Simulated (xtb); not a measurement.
# GFN2-xTB (hess scc accuracy 1) run of C2H3ClGeN (SMILES [CH3][Ge]([Cl])[C]#N)

Aim: the harmonic vibrations of C2H3ClGeN. 

The calculation is run with xtb 6.7.1.

7 further runs of the same task are left out: 7 set aside as unsound or not needed.

### Step 1. Starting point

C2H3ClGeN: 8 atoms, total charge 0, spin state doublet. As SMILES, `[CH3][Ge]([Cl])[C]#N`. The shape was relaxed beforehand at GFN2-xTB.

Bond lengths: C1–Ge2 2.052 Å, Ge2–Cl3 2.149 Å, Ge2–C4 1.997 Å, C4–N5 1.145 Å, C1–H6 1.085 Å, C1–H7 1.087 Å, C1–H8 1.085 Å. Angles: C1–Ge2–Cl3 104.1°, C1–Ge2–C4 102.8°, Cl3–Ge2–C4 100.4°, Ge2–C4–N5 177.3°, Ge2–C1–H6 109.8°, Ge2–C1–H7 106.4°, Ge2–C1–H8 110.5°, H6–C1–H7 110.0°, H6–C1–H8 109.9°, H7–C1–H8 110.1°.

### Step 2. The harmonic vibrations at GFN2-xTB (hess scc accuracy 1)

input.inp

```
$hess
   sccacc=1
$end
```

geom.xyz

```xyz
8

C     -0.87613    -0.67408     0.61460
Ge     0.65942    -0.54522    -0.74105
Cl     2.43288    -0.56506     0.47245
C      0.61239     1.37777    -1.27913
N      0.56655     2.46524    -1.63587
H     -0.86260    -1.64724     1.09457
H     -0.70224     0.10568     1.35114
H     -1.83028    -0.51709     0.12329
```

The run is started by

```sh
$ xtb --gfn 2 --chrg 0 -u 1 --hess -I input.inp -- geom.xyz > geom.out 2> xtb.err
```

The log of the run:

```text
* xtb version 6.7.1
[...]
          :  # basis functions                  35          :
[...]
          :  # electrons                        27          :
[...]
          :  Hamiltonian                  GFN2-xTB          :
[...]
          :  net charge                          0          :
          :  unpaired electrons                  1          :
[...]
   *** convergence criteria satisfied after 17 iterations ***
[...]
         ::                     SUMMARY                     ::
         :::::::::::::::::::::::::::::::::::::::::::::::::::::
         :: total energy             -15.173981287935 Eh    ::
         :: gradient norm              0.000060067314 Eh/a0 ::
         :: HOMO-LUMO gap              3.500712477857 eV    ::
         ::.................................................::
         :: SCC energy               -15.339304271987 Eh    ::
         :: -> isotropic ES           -0.001379097883 Eh    ::
         :: -> anisotropic ES          0.002086595352 Eh    ::
         :: -> anisotropic XC          0.017298257973 Eh    ::
         :: -> dispersion             -0.005486869780 Eh    ::
         :: repulsion energy           0.165322984051 Eh    ::
         :: add. restraining           0.000000000000 Eh    ::
         :: total charge              -0.000000000000 e     ::
         :::::::::::::::::::::::::::::::::::::::::::::::::::::
[...]
        14        1.0000           -0.3719688             -10.1218 (HOMO)
        15                         -0.2433188              -6.6210 (LUMO)
[...]
     #   Z          covCN         q      C6AA      α(0)
     1   6 C        3.641    -0.150    23.800     7.015
     2  32 Ge       2.562     0.255   216.881    28.834
     3  17 Cl       0.814    -0.166   104.250    15.619
     4   6 C        1.792     0.035    30.318     8.899
     5   7 N        0.911    -0.173    24.754     7.196
     6   1 H        0.925     0.064     2.150     2.293
     7   1 H        0.925     0.071     2.075     2.252
     8   1 H        0.925     0.064     2.148     2.292
[...]
     #   Z sym  total        # sym  WBO       # sym  WBO       # sym  WBO
 ---------------------------------------------------------------------------
     1   6 C    3.952 --     8 H    0.966     6 H    0.965     7 H    0.953
                             2 Ge   0.867
     2  32 Ge   3.076 --     3 Cl   1.196     1 C    0.867     4 C    0.806
                             5 N    0.120
     3  17 Cl   1.359 --     2 Ge   1.196
     4   6 C    3.836 --     5 N    2.897     2 Ge   0.806
     5   7 N    3.105 --     4 C    2.897     2 Ge   0.120
     6   1 H    0.996 --     1 C    0.965
     7   1 H    0.995 --     1 C    0.953
     8   1 H    0.996 --     1 C    0.966
 ---------------------------------------------------------------------------
[...]
molecular dipole:
                 x           y           z       tot (Debye)
 q only:       -0.764      -0.860       0.102
   full:       -0.758      -1.207       0.333       3.720
molecular quadrupole (traceless):
[...]
 projected vibrational frequencies (cm⁻¹)
eigval :       -0.00    -0.00    -0.00    -0.00    -0.00     0.00
eigval :       80.13    98.08    98.42   141.96   274.73   285.20
eigval :      341.87   368.36   467.39   699.68   712.76  1218.19
eigval :     1415.33  1427.64  2300.61  3008.25  3033.49  3043.08
 reduced masses (amu)
   1: 23.76   2: 30.43   3: 50.80   4: 35.33   5: 42.96   6: 29.39   7: 26.38   8:  8.41
   9: 17.49  10: 24.83  11: 13.81  12: 14.80  13: 44.69  14: 30.19  15: 22.87  16:  3.50
  17:  3.63  18:  2.62  19:  1.69  20:  1.69  21: 12.91  22:  1.46  23:  1.80  24:  1.96
[...]
         ::                  THERMODYNAMIC                  ::
         :::::::::::::::::::::::::::::::::::::::::::::::::::::
         :: total free energy         -15.164168997769 Eh   ::
         ::.................................................::
         :: total energy              -15.173981288228 Eh   ::
         :: zero point energy           0.043319775175 Eh   ::
         :: G(RRHO) w/o ZPVE           -0.033507484716 Eh   ::
         :: G(RRHO) contrib.            0.009812290459 Eh   ::
         :::::::::::::::::::::::::::::::::::::::::::::::::::::
[...]
          | TOTAL ENERGY              -15.173981288228 Eh   |
          | TOTAL ENTHALPY            -15.121875153272 Eh   |
          | TOTAL FREE ENERGY         -15.164168997769 Eh   |
          | GRADIENT NORM               0.000059486155 Eh/α |
[...]
```

Standard error:

```text
normal termination of xtb
```

It also wrote vibspectrum:

```text
$vibrational spectrum
#  mode     symmetry     wave number   IR intensity    selection rules
#                         cm**(-1)      (km*mol⁻¹)        IR
     1                      -0.00         0.00000          -
     2                      -0.00         0.00000          -
     3                      -0.00         0.00000          -
     4                      -0.00         0.00000          -
     5                      -0.00         0.00000          -
     6                       0.00         0.00000          -
     7        a             80.13         5.58608         YES
     8        a             98.08         1.73426         YES
     9        a             98.42         1.48257         YES
    10        a            141.96         2.93396         YES
    11        a            274.73         0.29199         YES
    12        a            285.20         2.54120         YES
    13        a            341.87        54.72386         YES
    14        a            368.36        26.31379         YES
    15        a            467.39        32.40097         YES
    16        a            699.68        31.74829         YES
    17        a            712.76        45.13485         YES
    18        a           1218.19        16.41955         YES
    19        a           1415.33         1.50793         YES
    20        a           1427.64         7.43097         YES
    21        a           2300.61       143.94209         YES
    22        a           3008.25         9.80395         YES
    23        a           3033.49         6.19418         YES
    24        a           3043.08        11.69792         YES
$end
```

Wall time 0.38 s (1 thread of Intel Xeon at 2.70GHz, shared host).

### Step 3. Results

Level: GFN2-xTB (hess scc accuracy 1).

| quantity | value |
| --- | --- |
| total energy | -15.17398 Eh |
| dipole moment | 3.72 D |
| HOMO energy (partly filled) | -10.12 eV |
| LUMO energy | -6.62 eV |
| dispersion energy | -14.41 kJ/mol |
| mean polarisability (D4 model) | 74.4 bohr³ |
| lowest harmonic wavenumber | 80 cm⁻¹ |
| highest harmonic wavenumber | 3043 cm⁻¹ |
| zero-point energy | 113.7 kJ/mol |

All 18 modes are real, so the shape is a minimum at this level.
